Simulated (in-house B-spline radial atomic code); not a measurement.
# Cn⁺: density, ELF and screening along the radius

How do the shells of Cn⁺ show in real space, and how much do the settings move them?

The numbers are computed with in-house B-spline radial atomic code version 1 (several methods, spin-polarised, as named in each step; spherical all-electron atom at the radial basis limit), except any that are marked as measured or tabulated.

## (1) What is computed

* element: copernicium (Z = 112)
* charge: +1
* electrons: 111
* configuration: [Rn] 5f14 6d10 7s1
* nucleus: point (non-relativistic runs) or finite (X2C runs)

The outer shells:

[Rn] 5f14 6d10 7s1
```
[Rn] core
5f [↑↓][↑↓][↑↓][↑↓][↑↓][↑↓][↑↓]
6d [↑↓][↑↓][↑↓][↑↓][↑↓]
7s [↑ ]
```

Where spins are not typed, each open shell is filled with up spins first.

The configuration is taken from the isoelectronic series, and need not be the lowest at this charge.

## (2) PBEsol, X2C, [Rn] 5f14 6d10 7s1

Input settings:

```ini
Z = 112
electrons = 111.0
configuration = [Rn] 5f14 6d10 7s1
hamiltonian = x2c
method = pbesol
spin_polarised = True
nucleus = fermi
rms_radius = 6.071585889341805
mass_number = 285
atomic_mass = 285.177227
speed_of_light = 137.035999084
```

On the command line:

```console
> python run_scf.py task.json out
```

task.json lists these runs, among others, and the program works through them in turn.

Main fields of the result record, rounded:

```text
{
  "status": "converged",
  "scf [iteration, energy, orbital gradient]": [
    [1, -47007.0847827, 3.26],
    [2, -47013.3364265, 0.4],
    [3, -47014.2764995, 0.126],
    [4, -47014.3308573, 0.0539],
    [5, -47014.334479, 0.0133],
    [6, -47014.3349642, 0.00624],
    [7, -47014.3363655, 0.00149],
    [8, -47014.3364538, 0.000157],
    [9, -47014.3364548, 1.55e-05],
    [10, -47014.3364548, 3.43e-07]
  ],
  "energy [hartree]": {"total": -47014.3364548, "kinetic": 67091.1789065, "nuclear": -130256.595667, "coulomb": 16858.4444705, "xc": -707.364164862},
  "orbitals [hartree, bohr; first row names the columns]": [
    ["name", "occ", "eps", "<r>", "<r^2>", "<1/r>", "r_max"],
    ["1s up", 1.0, -7013.3582, 0.0087563, 0.0001171, 233.85, 0.0041176],
    ["1s down", 1.0, -7013.3567, 0.0087563, 0.0001171, 233.85, 0.0041176],
    ["2s up", 1.0, -1426.2673, 0.039932, 0.0019707, 58.605, 0.034027],
    ["2s down", 1.0, -1426.2669, 0.039932, 0.0019707, 58.605, 0.034028],
    ["2p up", 3.0, -1091.1721, 0.040309, 0.0020218, 32.9, 0.03057],
    ["2p down", 3.0, -1091.1718, 0.040309, 0.0020218, 32.9, 0.03057],
    ["3s up", 1.0, -382.29395, 0.10671, 0.013224, 19.546, 0.099557],
    ["3s down", 1.0, -382.29358, 0.10671, 0.013224, 19.546, 0.099557],
    ["3p up", 3.0, -292.66449, 0.11536, 0.015593, 12.906, 0.10684],
    ["3p down", 3.0, -292.66416, 0.11536, 0.015593, 12.906, 0.10684],
    ["3d up", 5.0, -230.74905, 0.10813, 0.013664, 11.08, 0.089285],
    ["3d down", 5.0, -230.74876, 0.10813, 0.013664, 11.08, 0.089285],
    ["4s up", 1.0, -109.17958, 0.22928, 0.05961, 8.0223, 0.22108],
    ["4s down", 1.0, -109.17913, 0.22928, 0.05961, 8.0223, 0.22108],
    ["4p up", 3.0, -80.010686, 0.25528, 0.074226, 5.8031, 0.24516],
    ["4p down", 3.0, -80.010175, 0.25527, 0.074226, 5.8031, 0.24516],
    ["4d up", 5.0, -56.850705, 0.2663, 0.081577, 5.0184, 0.25015],
    ["4d down", 5.0, -56.850155, 0.2663, 0.081577, 5.0184, 0.25015],
    ["5s up", 1.0, -28.373856, 0.45381, 0.23065, 3.6054, 0.44058],
    ["5s down", 1.0, -28.373197, 0.45381, 0.23065, 3.6054, 0.44058],
    ["5p up", 3.0, -18.595242, 0.52075, 0.30461, 2.7351, 0.50046],
    ["5p down", 3.0, -18.594451, 0.52074, 0.3046, 2.7352, 0.50045],
    ["4f up", 7.0, -36.50856, 0.25314, 0.073857, 4.6239, 0.21052],
    ["4f down", 7.0, -36.508044, 0.25314, 0.073857, 4.6239, 0.21052],
    ["5d up", 5.0, -10.267412, 0.59309, 0.39854, 2.2775, 0.55516],
    ["5d down", 5.0, -10.266292, 0.59308, 0.39852, 2.2776, 0.55514],
    ["6s up", 1.0, -5.2831887, 0.93057, 0.9651, 1.5596, 0.87475],
    ["6s down", 1.0, -5.2818048, 0.93043, 0.96469, 1.5597, 0.87483],
    ["6p up", 3.0, -2.6504174, 1.1572, 1.501, 1.1506, 1.0534],
    ["6p down", 3.0, -2.6471561, 1.1554, 1.4958, 1.1522, 1.0532],
    ["5f up", 7.0, -2.9873073, 0.71123, 0.5887, 1.827, 0.61426],
    ["5f down", 7.0, -2.9859491, 0.71112, 0.58844, 1.8271, 0.61421],
    ["6d up", 5.0, -0.63789995, 1.715, 3.4089, 0.75544, 1.396],
    ["6d down", 5.0, -0.6226407, 1.7023, 3.3587, 0.76165, 1.3896],
    ["7s up", 1.0, -0.66094583, 2.346, 6.183, 0.55192, 2.0474]
  ],
  "sum_r [bohr^k]": {"-1": 1265.563, "1": 58.67424, "2": 68.14242},
  "radius_at_0.001 [bohr]": 3.987,
  "radius_enclosing_fraction [bohr]": {"0.5": 0.3153, "0.9": 1.284, "0.99": 2.698},
  "slater [hartree]": {
    "F0(6d up,6d up)": 0.52775,
    "F2(6d up,6d up)": 0.27819,
    "F4(6d up,6d up)": 0.18547,
    "F0(6d up,6d down)": 0.52975,
    "F2(6d up,6d down)": 0.27938,
    "F4(6d up,6d down)": 0.18636,
    "F0(6d up,7s up)": 0.43217,
    "G2(6d up,7s up)": 0.154,
    "F0(6d down,6d down)": 0.53177,
    "F2(6d down,6d down)": 0.2806,
    "F4(6d down,6d down)": 0.18727,
    "F0(6d down,7s up)": 0.43309,
    "F0(7s up,7s up)": 0.38431
  }
}
```

It took 0.47 s on 1 thread, shared host.

radius_at_0.001 is where the density falls to 0.001 electrons per bohr³.

The record's radial tables, every 2nd point:

| r (bohr) | 4πr²n (1/bohr) | ELF | screened charge r·V (e) | reduced gradient s | 4πr²(n↑−n↓) |
| --- | --- | --- | --- | --- | --- |
| 0.00277 | 195.9 | 0.9961 | 108.9 | 0.8029 | 0.008715 |
| 0.00437 | 204.6 | 0.9766 | 107.5 | 0.8124 | 0.006791 |
| 0.00690 | 180.7 | 0.8070 | 105.3 | 0.8521 | 0.002411 |
| 0.0109 | 149.3 | 0.3502 | 102.3 | 0.7034 | -0.0002535 |
| 0.0172 | 172.6 | 0.4287 | 98.03 | 0.3231 | 0.005270 |
| 0.0272 | 233.3 | 0.7498 | 92.02 | 0.3509 | 0.009259 |
| 0.0429 | 202.6 | 0.5110 | 84.19 | 0.4917 | -0.003005 |
| 0.0678 | 201.1 | 0.4583 | 74.10 | 0.1946 | 0.01048 |
| 0.107 | 216.7 | 0.6471 | 61.90 | 0.3785 | 0.001112 |
| 0.169 | 162.2 | 0.4069 | 48.40 | 0.1787 | 0.02546 |
| 0.267 | 147.6 | 0.6481 | 34.68 | 0.4253 | 0.0005084 |
| 0.421 | 73.64 | 0.4147 | 22.75 | 0.2135 | 0.02415 |
| 0.666 | 56.15 | 0.5560 | 12.51 | 0.4310 | 0.1076 |
| 1.05 | 24.21 | 0.5006 | 5.952 | 0.4619 | -0.05640 |
| 1.66 | 9.742 | 0.5185 | 2.411 | 0.6709 | 0.4422 |
| 2.62 | 2.194 | 0.3122 | 1.198 | 1.315 | 0.4632 |
| 4.14 | 0.1503 | 0.03897 | 1.008 | 4.271 | 0.05137 |
| 6.53 | 0.001393 | 0.0002006 | 1.000 | 27.50 | 0.0005694 |

## (3) r2SCAN, non-rel., [Rn] 5f14 6d9 7s1 8d1

Input settings:

```ini
Z = 112
electrons = 111.0
configuration = [Rn] 5f14 6d9 7s1 8d1
hamiltonian = nr
method = r2scan
spin_polarised = True
```

From the record:

```text
{
  "status": "converged",
  "scf [iteration, energy, orbital gradient]": [
    [1, -40942.4754239, 0.239],
    [2, -40942.4941841, 0.0043],
    [3, -40942.4943147, 0.00159],
    [4, -40942.4943203, 0.000796],
    [5, -40942.4943219, 6.35e-05],
    [6, -40942.4943221, 2.58e-05],
    [7, -40942.4943221, 4.14e-06],
    [8, -40942.4943221, 2.48e-06],
    [9, -40942.4943221, 4.01e-07]
  ],
  "energy [hartree]": {"total": -40942.4943221, "kinetic": 40935.868203, "nuclear": -96976.2303713, "coulomb": 15698.4052128, "xc": -600.537366634},
  "orbitals [hartree, bohr; first row names the columns]": [
    ["name", "occ", "eps", "<r>"],
    ["1s up", 1.0, -5559.3721, 0.013485],
    ["1s down", 1.0, -5559.3717, 0.013485],
    ["2s up", 1.0, -1005.6832, 0.056031],
    ["2s down", 1.0, -1005.6801, 0.056031],
    ["2p up", 3.0, -978.97803, 0.047152],
    ["2p down", 3.0, -978.97566, 0.047152],
    ["3s up", 1.0, -271.88518, 0.13742],
    ["3s down", 1.0, -271.88429, 0.13742],
    ["3p up", 3.0, -258.28086, 0.12974],
    ["3p down", 3.0, -258.27997, 0.12974],
    ["3d up", 5.0, -232.86939, 0.11161],
    ["3d down", 5.0, -232.86762, 0.11161],
    ["4s up", 1.0, -77.330946, 0.28313],
    ["4s down", 1.0, -77.329892, 0.28313],
    ["4p up", 3.0, -70.602968, 0.2801],
    ["4p down", 3.0, -70.601576, 0.28009],
    ["4d up", 5.0, -57.968839, 0.27131],
    ["4d down", 5.0, -57.966747, 0.27131],
    ["5s up", 1.0, -19.469215, 0.55407],
    ["5s down", 1.0, -19.464988, 0.5541],
    ["5p up", 3.0, -16.502583, 0.56699],
    ["5p down", 3.0, -16.498377, 0.56701],
    ["4f up", 7.0, -40.213463, 0.24986],
    ["4f down", 7.0, -40.211303, 0.24986],
    ["5d up", 5.0, -11.111657, 0.59781],
    ["5d down", 5.0, -11.107125, 0.59776],
    ["6s up", 1.0, -3.6101301, 1.1651],
    ["6s down", 1.0, -3.584292, 1.1633],
    ["6p up", 3.0, -2.6276802, 1.2608],
    ["6p down", 3.0, -2.599232, 1.2576],
    ["5f up", 7.0, -4.2222487, 0.67985],
    ["5f down", 7.0, -4.215762, 0.67931],
    ["6d up", 5.0, -1.0822087, 1.5953],
    ["6d down", 4.0, -1.0439505, 1.5802],
    ["7s up", 1.0, -0.63859593, 2.8504],
    ["8d up", 1.0, -0.095378641, 11.081]
  ],
  "sum_r [bohr^k]": {"-1": 865.8592, "1": 69.16384, "2": 203.0906}
}
```

Run time: 0.55 s. Hardware: 1 thread, shared host.

Meta-GGA runs start from a PBE run whose iterations are not counted.

The record's radial tables, every 4th point:

| r (bohr) | 4πr²n (1/bohr) | ELF | screened charge r·V (e) | reduced gradient s | 4πr²(n↑−n↓) |
| --- | --- | --- | --- | --- | --- |
| 0.00412 | 86.80 | 0.9947 | 108.5 | 0.4828 | 0.002428 |
| 0.0117 | 145.4 | 0.7426 | 103.0 | 0.6723 | 0.001359 |
| 0.0333 | 202.2 | 0.6636 | 90.37 | 0.2830 | 0.01841 |
| 0.0948 | 218.0 | 0.6065 | 66.69 | 0.2338 | 0.03728 |
| 0.270 | 152.9 | 0.6973 | 35.28 | 0.3907 | 0.03551 |
| 0.768 | 41.60 | 0.4403 | 10.75 | 0.5566 | 0.06571 |
| 2.19 | 3.730 | 0.3173 | 2.181 | 1.136 | 0.7643 |
| 6.22 | 0.005117 | 0.00000 | 1.405 | 20.96 | 0.005009 |
| 17.7 | 0.01744 | 0.01621 | 1.002 | 6.295 | 0.01744 |

[end of part 1 of 2]
